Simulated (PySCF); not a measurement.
# C5H8Si: a tour of settings, part 2 of 2

PySCF 2.14.0. Atoms count from 0.

## (5) J couplings: BLYP/aug-pcSseg-1

The job: settings as JSON, then the geometry in Å.

```
{"job": {"kind": "j", "xc": "BLYP", "basis": "aug-pcSseg-1", "grid": 0, "scf": {"guess": "1e", "max_cycle": 74}}, "charge": 0, "multiplicity": 1}
C      3.462135     0.555562     0.256597
C      2.260949     0.035780     0.241251
C      1.115787    -0.482084     0.204375
C     -0.089179    -1.004845     0.207650
C     -1.220127    -0.490276     1.023977
Si    -2.418447     0.531507    -0.065306
H      4.251980     0.169412    -0.367840
H      3.706814     1.389280     0.895346
H     -0.309076    -1.841481    -0.445389
H     -0.844651     0.133350     1.836000
H     -1.765060    -1.326658     1.465690
H     -2.914174    -0.318838    -1.150129
H     -1.698845     1.679703    -0.614656
H     -3.538784     0.969117     0.770294
```

Level: BLYP/aug-pcSseg-1 indirect spin-spin coupling, non-relativistic, gas phase.

The log of the run:

```text
final grid: 12016 points
cycle   1  E = -176.1772415427  dE =  1.963e+02  |g| = 2.244e+01  |ddm| = 2.025e+03
cycle   2  E = -238.0646171938  dE = -6.189e+01  |g| = 2.685e+01  |ddm| = 2.026e+03
cycle   3  E = -425.8032579777  dE = -1.877e+02  |g| = 1.280e+01  |ddm| = 2.308e+02
cycle   4  E = -444.2758026170  dE = -1.847e+01  |g| = 7.040e+00  |ddm| = 2.112e+02
cycle   5  E = -430.3053494937  dE =  1.397e+01  |g| = 1.122e+01  |ddm| = 1.536e+02
cycle   6  E = -467.6093076605  dE = -3.730e+01  |g| = 6.117e+00  |ddm| = 9.404e+01
cycle   7  E = -452.7733071649  dE =  1.484e+01  |g| = 6.724e+00  |ddm| = 1.551e+02
cycle   8  E = -475.1031048053  dE = -2.233e+01  |g| = 3.652e+00  |ddm| = 1.553e+02
cycle   9  E = -464.9874038855  dE =  1.012e+01  |g| = 5.102e+00  |ddm| = 7.714e+01
cycle  10  E = -483.9114472893  dE = -1.892e+01  |g| = 1.483e+00  |ddm| = 7.792e+01
cycle  11  E = -484.1486051073  dE = -2.372e-01  |g| = 1.123e+00  |ddm| = 4.293e+00
cycle  12  E = -484.4943201398  dE = -3.457e-01  |g| = 5.088e-01  |ddm| = 3.756e+00
cycle  13  E = -484.5032027959  dE = -8.883e-03  |g| = 3.947e-01  |ddm| = 2.179e+00
cycle  14  E = -484.5564894045  dE = -5.329e-02  |g| = 1.838e-01  |ddm| = 1.524e+00
cycle  15  E = -484.5651388990  dE = -8.649e-03  |g| = 6.489e-02  |ddm| = 4.111e-01
cycle  16  E = -484.5662447064  dE = -1.106e-03  |g| = 3.267e-02  |ddm| = 1.858e-01
cycle  17  E = -484.5665245160  dE = -2.798e-04  |g| = 9.768e-03  |ddm| = 1.025e-01
cycle  18  E = -484.5665520172  dE = -2.750e-05  |g| = 3.852e-03  |ddm| = 2.632e-02
cycle  19  E = -484.5665558166  dE = -3.799e-06  |g| = 5.183e-04  |ddm| = 9.858e-03
cycle  20  E = -484.5665558816  dE = -6.498e-08  |g| = 3.208e-04  |ddm| = 3.783e-03
cycle  21  E = -484.5665559074  dE = -2.578e-08  |g| = 1.323e-04  |ddm| = 1.324e-03
cycle  22  E = -484.5665559123  dE = -4.943e-09  |g| = 1.366e-05  |ddm| = 3.734e-04
cycle  23  E = -484.5665559124  dE = -4.593e-11  |g| = 7.884e-06  |ddm| = 9.129e-05
converged SCF energy = -484.5665559124

Indirect spin-spin couplings (Hz)
  i      j    bonds     total        FC       PSO       DSO        SD
  0 C    1 C    1    133.240   140.475    -7.379     0.143         -
  0 C    2 C    2      6.539     7.547    -0.855    -0.153         -
  0 C    3 C    3      9.494     8.905     0.678    -0.088         -
  0 C    4 C    4     -2.830    -2.788     0.001    -0.043         -
  0 C    5 Si   5     -5.403    -5.036    -0.024     0.022    -0.365
  0 C    6 H    1    183.894   182.459     0.891     0.544         -
  0 C    7 H    1    181.488   180.034     0.908     0.546         -
  0 C    8 H    4     -4.713    -4.776     0.352    -0.290         -
  0 C    9 H    5      0.743     0.756     0.068    -0.080         -
  0 C   10 H    5      2.880     2.923     0.179    -0.221         -
  0 C   11 H    6     -0.169    -0.127     0.096    -0.138         -
  0 C   13 H    6      0.966     1.016     0.100    -0.151         -
  1 C    2 C    1    181.599   186.309    -4.897     0.186         -
  1 C    3 C    2      7.615     8.407    -0.661    -0.130         -
  1 C    4 C    3      4.525     4.667    -0.098    -0.044         -
  1 C    5 Si   4      4.380     4.284    -0.040     0.021     0.115
  1 C    6 H    2     -6.226    -4.760    -0.946    -0.520         -
  1 C    7 H    2     -5.432    -3.971    -0.945    -0.516         -
  1 C    8 H    3      8.174     8.087     0.491    -0.404         -
  1 C    9 H    4     -0.655    -0.636    -0.018    -0.001         -
  1 C   10 H    4     -2.184    -2.147     0.250    -0.287         -
  1 C   13 H    5     -0.800    -0.731     0.118    -0.186         -
  2 C    3 C    1    141.537   148.684    -7.355     0.208         -
  2 C    4 C    2     -2.456    -2.200    -0.245    -0.012         -
  2 C    5 Si   3     -7.183    -6.790    -0.082     0.014    -0.325
  2 C    6 H    3      8.739     8.721     0.439    -0.420         -
  2 C    7 H    3      9.217     9.196     0.452    -0.431         -
  2 C    8 H    2     -3.388    -2.026    -0.989    -0.373         -
  2 C    9 H    3      5.172     5.337    -0.310     0.145         -
  2 C   10 H    3      7.778     7.876     0.274    -0.371         -
  2 C   11 H    4     -0.226    -0.187     0.099    -0.137         -
  2 C   13 H    4      1.179     1.283     0.155    -0.259         -
  3 C    4 C    1     57.935    59.588    -1.872     0.219         -
  3 C    5 Si   2      6.707     6.141     0.111    -0.010     0.465
  3 C    6 H    4     -5.019    -5.079     0.324    -0.264         -
  3 C    7 H    4     -4.880    -4.942     0.331    -0.269         -
  3 C    8 H    1    182.195   180.752     0.566     0.877         -
  3 C    9 H    2     -4.908    -4.596    -0.196    -0.116         -
  3 C   10 H    2     -7.740    -7.570    -0.075    -0.096         -
  3 C   11 H    3      1.365     1.355    -0.043     0.053         -
  3 C   12 H    3      0.638     0.606     0.007     0.025         -
  3 C   13 H    3      5.213     5.413     0.172    -0.373         -
  4 C    5 Si   1    -53.054   -53.120     1.631    -0.076    -1.489
  4 C    6 H    5      4.372     4.411     0.153    -0.192         -
  4 C    7 H    5      4.439     4.434     0.106    -0.100         -
  4 C    8 H    2      2.477     2.669     0.041    -0.233         -
  4 C    9 H    1    147.670   145.475     1.321     0.874         -
  4 C   10 H    1    150.295   147.935     1.508     0.852         -
  4 C   11 H    2      2.240     2.411     0.022    -0.193         -
  4 C   12 H    2      2.101     2.269     0.018    -0.186         -
  4 C   13 H    2      3.695     3.888    -0.016    -0.178         -
  5 Si   6 H    6      2.500     2.484    -0.091     0.101     0.005
  5 Si   7 H    6      2.514     2.492    -0.054     0.063     0.012
  5 Si   8 H    3     -3.033    -3.140    -0.013     0.065     0.054
  5 Si   9 H    2      6.097     5.987     0.134     0.124    -0.149
  5 Si  10 H    2      8.007     7.937     0.109     0.132    -0.170
  5 Si  11 H    1   -189.178  -189.330     0.664    -0.160    -0.351
  5 Si  12 H    1   -199.133  -199.334     0.745    -0.162    -0.381
  5 Si  13 H    1   -182.559  -182.738     0.692    -0.149    -0.364
  6 H    7 H    2     -7.733    -7.649     3.649    -3.733         -
  6 H    8 H    5      7.195     7.258     0.633    -0.697         -
  6 H    9 H    6     -0.580    -0.496     0.605    -0.688         -
  6 H   10 H    6     -1.475    -1.372     0.702    -0.805         -
  6 H   13 H    7     -0.626    -0.441     0.451    -0.636         -
  7 H    8 H    5      6.291     6.430     1.022    -1.160         -
  7 H    9 H    6     -0.448    -0.479    -0.038     0.069         -
  7 H   10 H    6     -1.412    -1.324     0.602    -0.690         -
  7 H   13 H    7     -0.575    -0.428     0.267    -0.415         -
  8 H    9 H    3      9.618     9.938     2.455    -2.775         -
  8 H   10 H    3      5.196     5.093     0.309    -0.205         -
  8 H   11 H    4      0.338     0.089    -0.510     0.759         -
  8 H   12 H    4     -0.329    -0.094     0.569    -0.804         -
  8 H   13 H    4     -0.359     0.250     0.829    -1.438         -
  9 H   10 H    2    -11.175   -11.457     2.404    -2.122         -
  9 H   11 H    3      7.125     8.042     1.443    -2.359         -
  9 H   12 H    3      1.422     1.583     0.183    -0.344         -
  9 H   13 H    3      0.568     0.733     0.199    -0.364         -
 10 H   11 H    3      0.970     1.152     0.260    -0.443         -
 10 H   12 H    3      6.346     7.273     1.455    -2.381         -
 10 H   13 H    3      0.668     0.804     0.179    -0.315         -
 11 H   12 H    2      2.952     4.193     0.939    -2.181         -
 11 H   13 H    2      2.296     3.530     0.961    -2.195         -
 12 H   13 H    2      4.025     5.319     0.988    -2.281         -
```

Wall time 34 s (1 thread of Arm Neoverse V2, shared host); peak memory 0.78 GiB.

It converged, yet the result is unsound: grid level 0 is too coarse. Its HOMO lies at -5.46 eV, against -5.73 eV in step 3 (HCTH407/pcSseg-1), a different level, so the two don't compare directly.

## (6) Nuclear shieldings: HCTH407/3-21G

Settings changed since step 5:

```diff
@@ -1,2 +1,2 @@
-{"job": {"kind": "j", "xc": "BLYP", "basis": "aug-pcSseg-1", "grid": 0, "scf": {"guess": "1e", "max_cycle": 74}}, "charge": 0, "multiplicity": 1}
+{"job": {"kind": "nmr", "xc": "HCTH407", "basis": "3-21G", "pop": false, "scf": {"conv": 1e-11}}, "charge": 0, "multiplicity": 1}
 C      3.462135     0.555562     0.256597
```

With the program's defaults for keys left out, this is: GIAO HCTH407/3-21G NMR shielding, non-relativistic, gas phase.

The log of the run:

```text
final grid: 110944 points
cycle   1  E = -482.1094229451  dE =  2.237e-01  |g| = 3.837e-01  |ddm| = 4.032e+00
cycle   2  E = -482.0867530853  dE =  2.267e-02  |g| = 4.683e-01  |ddm| = 1.218e+00
cycle   3  E = -482.1495184538  dE = -6.277e-02  |g| = 1.079e-01  |ddm| = 7.187e-01
cycle   4  E = -482.1519700459  dE = -2.452e-03  |g| = 6.318e-02  |ddm| = 1.843e-01
cycle   5  E = -482.1532161787  dE = -1.246e-03  |g| = 2.047e-02  |ddm| = 9.185e-02
cycle   6  E = -482.1533335015  dE = -1.173e-04  |g| = 5.462e-03  |ddm| = 2.695e-02
cycle   7  E = -482.1533412250  dE = -7.724e-06  |g| = 1.478e-03  |ddm| = 7.841e-03
cycle   8  E = -482.1533419134  dE = -6.883e-07  |g| = 2.125e-04  |ddm| = 2.728e-03
cycle   9  E = -482.1533419260  dE = -1.262e-08  |g| = 1.200e-04  |ddm| = 4.047e-04
cycle  10  E = -482.1533419297  dE = -3.727e-09  |g| = 2.571e-05  |ddm| = 1.487e-04
cycle  11  E = -482.1533419299  dE = -2.242e-10  |g| = 3.422e-06  |ddm| = 3.903e-05
cycle  12  E = -482.1533419300  dE = -5.912e-12  |g| = 8.209e-07  |ddm| = 7.232e-06
converged SCF energy = -482.1533419300

GIAO shielding tensors (ppm)
atom      isotropic    diamagn.    paramagn.     s11        s22        s33       span
  0 C      123.234     255.835    -132.601     70.534    111.908    187.259    116.724
  1 C       57.843     268.207    -210.364     31.938     67.181     74.410     42.472
  2 C       62.872     265.423    -202.551     43.986     62.306     82.323     38.337
  3 C      106.278     252.522    -146.245     50.226     91.555    177.052    126.826
  4 C      186.914     249.574     -62.660    168.899    184.157    207.686     38.788
  5 Si     509.888     876.937    -367.048    475.502    509.816    544.348     68.847
  6 H       27.880      29.223      -1.343     26.299     26.751     30.590      4.290
  7 H       27.934      30.322      -2.388     26.328     26.987     30.487      4.159
  8 H       27.341      31.100      -3.759     24.664     26.761     30.597      5.933
  9 H       31.047      31.267      -0.220     26.722     29.962     36.457      9.735
 10 H       31.253      31.575      -0.322     26.607     29.600     37.553     10.946
 11 H       29.346      29.727      -0.380     26.135     27.697     34.208      8.073
 12 H       29.393      29.867      -0.474     25.772     28.277     34.129      8.358
 13 H       29.156      29.354      -0.198     25.699     26.875     34.896      9.198
```

Wall time 5.6 s (1 thread of Arm Neoverse V2, shared host); peak memory 0.47 GiB.

In short: δ C1 147.1, C2 142.1, C3 98.7, C0 81.7, H8 5.93, H6 5.36 ppm (means over like atoms).

## (7) Run by run: NMR shifts

Shifts (ppm) of some atoms, chosen among heavy atoms and hydrogens apart, means over like atoms, with basis size and wall time:

| run | C1 | C2 | C3 | C0 | H8 | H9 | Si5 | functions | time |
| --- | --- | --- | --- | --- | --- | --- | --- | --- | --- |
| HCTH407/pcSseg-1 | 174.8 | 167.2 | 114.9 | 90.9 | 6.04 | 2.14 | -76.1 | 149 | 27 s |
| revPBE/pcSseg-1 in water | 175.4 | 166.2 | 122.8 | 93.3 | 6.42 | 2.37 | -73.6 | 149 | 9.5 s |
| HCTH407/3-21G | 147.1 | 142.1 | 98.7 | 81.7 | 5.93 | 2.12 | -31.9 | 74 | 5.6 s |

## (8) Outcome

What follows sums up all 2 parts.

```
                                                                 quantity                                            value
                                13C shifts against TMS (HCTH407/pcSseg-1)              174.8, 167.2, 114.9, 90.9, 24.4 ppm
1H shifts against TMS (HCTH407/pcSseg-1, means over atoms taken as alike)                       6.04, 5.29, 3.85, 2.14 ppm
                               29Si shifts against TMS (HCTH407/pcSseg-1)                                        -76.1 ppm
                                                range of the shift of Si5                               -76.1 to -31.9 ppm
                                            property runs in this session  5, of which 0 failed and 2 gave unsound results
```

What this shows: Single values in the summary come from the first run of each kind that ended normally (HCTH407/pcSseg-1), which need not be the best level. At HCTH407/pcSseg-1: The widest tensor belongs to C3: span 154 ppm, with a paramagnetic part of -196 ppm. In ppm, Si5 moves most: its shift spreads over 44.2 ppm, from -76.1 (HCTH407/pcSseg-1) to -31.9 (HCTH407/3-21G).
